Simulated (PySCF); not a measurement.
# LiPb⁺: changing the method

What do other methods print for LiPb⁺?

The runs use PySCF 2.14.0; method and basis as typed in the scripts.

3 further runs of the same task are left out: 1 for a known fault of the program, 2 that didn't finish.

## (1) Starting geometry

LiPb⁺: 2 atoms, charge 1, spin multiplicity 1.

Bond lengths: Li1–Pb2 2.502 Å.

## (2) The run that the others are compared with

File input.py:

```python
from pyscf import gto, scf, mp

mol = gto.M(
    atom='Li 0 0 0; Pb 0 0 2.502',
    basis='x2c-svpall',
    charge=1,
    spin=0,
    verbose=4,
)
mf = scf.UHF(mol)
mf = mf.sfx2c1e()
mf.kernel()
mp.MP2(mf, frozen=34).kernel()
mf.dip_moment()
print('orbital energies (hartree):', [e[max(0, n-3):n+3].round(4) for e, n in zip(mf.mo_energy, mol.nelec)])
```

Started as:

```sh
$ python input.py
```

The program printed:

```text
PySCF version 2.14.0

[INPUT] verbose = 4
[INPUT] num. atoms = 2
[INPUT] num. electrons = 84
[INPUT] charge = 1
[INPUT] spin (= nelec alpha-beta = 2S) = 0
[INPUT] symmetry False subgroup None
[INPUT] Mole.unit = angstrom
[INPUT] Symbol           X                Y                Z      unit          X                Y                Z       unit  Magmom
[INPUT]  1 Li     0.000000000000   0.000000000000   0.000000000000 AA    0.000000000000   0.000000000000   0.000000000000 Bohr   0.0
[INPUT]  2 Pb     0.000000000000   0.000000000000   2.502000000000 AA    0.000000000000   0.000000000000   4.728094763662 Bohr   0.0

nuclear repulsion = 52.0294140233094
number of shells = 6
number of NR pGTOs = 198
number of NR cGTOs = 71
basis = x2c-svpall
ecp = {}

******** <class 'pyscf.x2c.sfx2c1e.sfX2C1eUHF'> ********
method = sfX2C1eUHF
initial guess = minao
damping factor = 0
level_shift factor = 0
DIIS = <class 'pyscf.scf.diis.CDIIS'>
diis_start_cycle = 1
diis_space = 8
diis_damp = 0
SCF conv_tol = 1e-09
SCF conv_tol_grad = None
SCF max_cycles = 50
direct_scf = True
direct_scf_tol = 1e-13
number electrons alpha = 42  beta = 42

******** <class 'pyscf.x2c.sfx2c1e.SpinFreeX2CHelper'> ********
approx = 1e
xuncontract = 1
Set gradient conv threshold to 3.16228e-05
init E= -20890.0077735202
[... the frontier-level lines of each cycle are left out ...]
cycle= 1 E= -20890.1209004327  delta_E= -0.113  |g|= 0.133  |ddm|= 0.95
cycle= 2 E= -20890.1599095669  delta_E= -0.039  |g|= 0.0656  |ddm|= 0.553
cycle= 3 E= -20890.164024329  delta_E= -0.00411  |g|= 0.0228  |ddm|= 0.137
cycle= 4 E= -20890.1653498179  delta_E= -0.00133  |g|= 0.00683  |ddm|= 0.0708
cycle= 5 E= -20890.1655347175  delta_E= -0.000185  |g|= 0.00142  |ddm|= 0.0338
cycle= 6 E= -20890.1655427867  delta_E= -8.07e-06  |g|= 0.000433  |ddm|= 0.0098
cycle= 7 E= -20890.1655431601  delta_E= -3.73e-07  |g|= 0.000127  |ddm|= 0.00241
cycle= 8 E= -20890.1655431984  delta_E= -3.83e-08  |g|= 5.53e-05  |ddm|= 0.000773
cycle= 9 E= -20890.165543213  delta_E= -1.46e-08  |g|= 2.55e-05  |ddm|= 0.000495
cycle= 10 E= -20890.1655432175  delta_E= -4.52e-09  |g|= 6.31e-06  |ddm|= 0.00039
cycle= 11 E= -20890.1655432177  delta_E= -1.89e-10  |g|= 1.32e-06  |ddm|= 9.1e-05
Extra cycle  E= -20890.1655432177  delta_E= -1.09e-11  |g|= 5.6e-07  |ddm|= 5.24e-06
converged SCF energy = -20890.1655432177  <S^2> = 7.4180662e-12  2S+1 = 1

******** <class 'pyscf.mp.ump2.UMP2'> ********
nocc = (np.int64(8), np.int64(8)), nmo = (37, 37)
frozen orbitals 34
E(UMP2) = -20890.4628191955  E_corr = -0.297275977809591
E(SCS-UMP2) = -20890.4338548823  E_corr = -0.268311664640778
E_corr(same-spin) = -0.102022510073921
E_corr(oppo-spin) = -0.19525346773567
Dipole moment(X, Y, Z, Debye): -0.00000,  0.00000,  3.66008
orbital energies (hartree): [array([-1.2674, -0.7736, -0.4249, -0.183 , -0.183 , -0.1299]), array([-1.2674, -0.7736, -0.4249, -0.183 , -0.183 , -0.1299])]
```

Run time: 4.3 s. Hardware: 1 thread, shared host.

It gives: E(SCF) = -20890.165543 Eh, 11 cycles, E(MP2) − E(SCF) = -0.29728 Eh.

The bond length is a typed value, not an optimised one. The dipole of an ion depends on the origin.

(Part 1 of 4 ends here.)
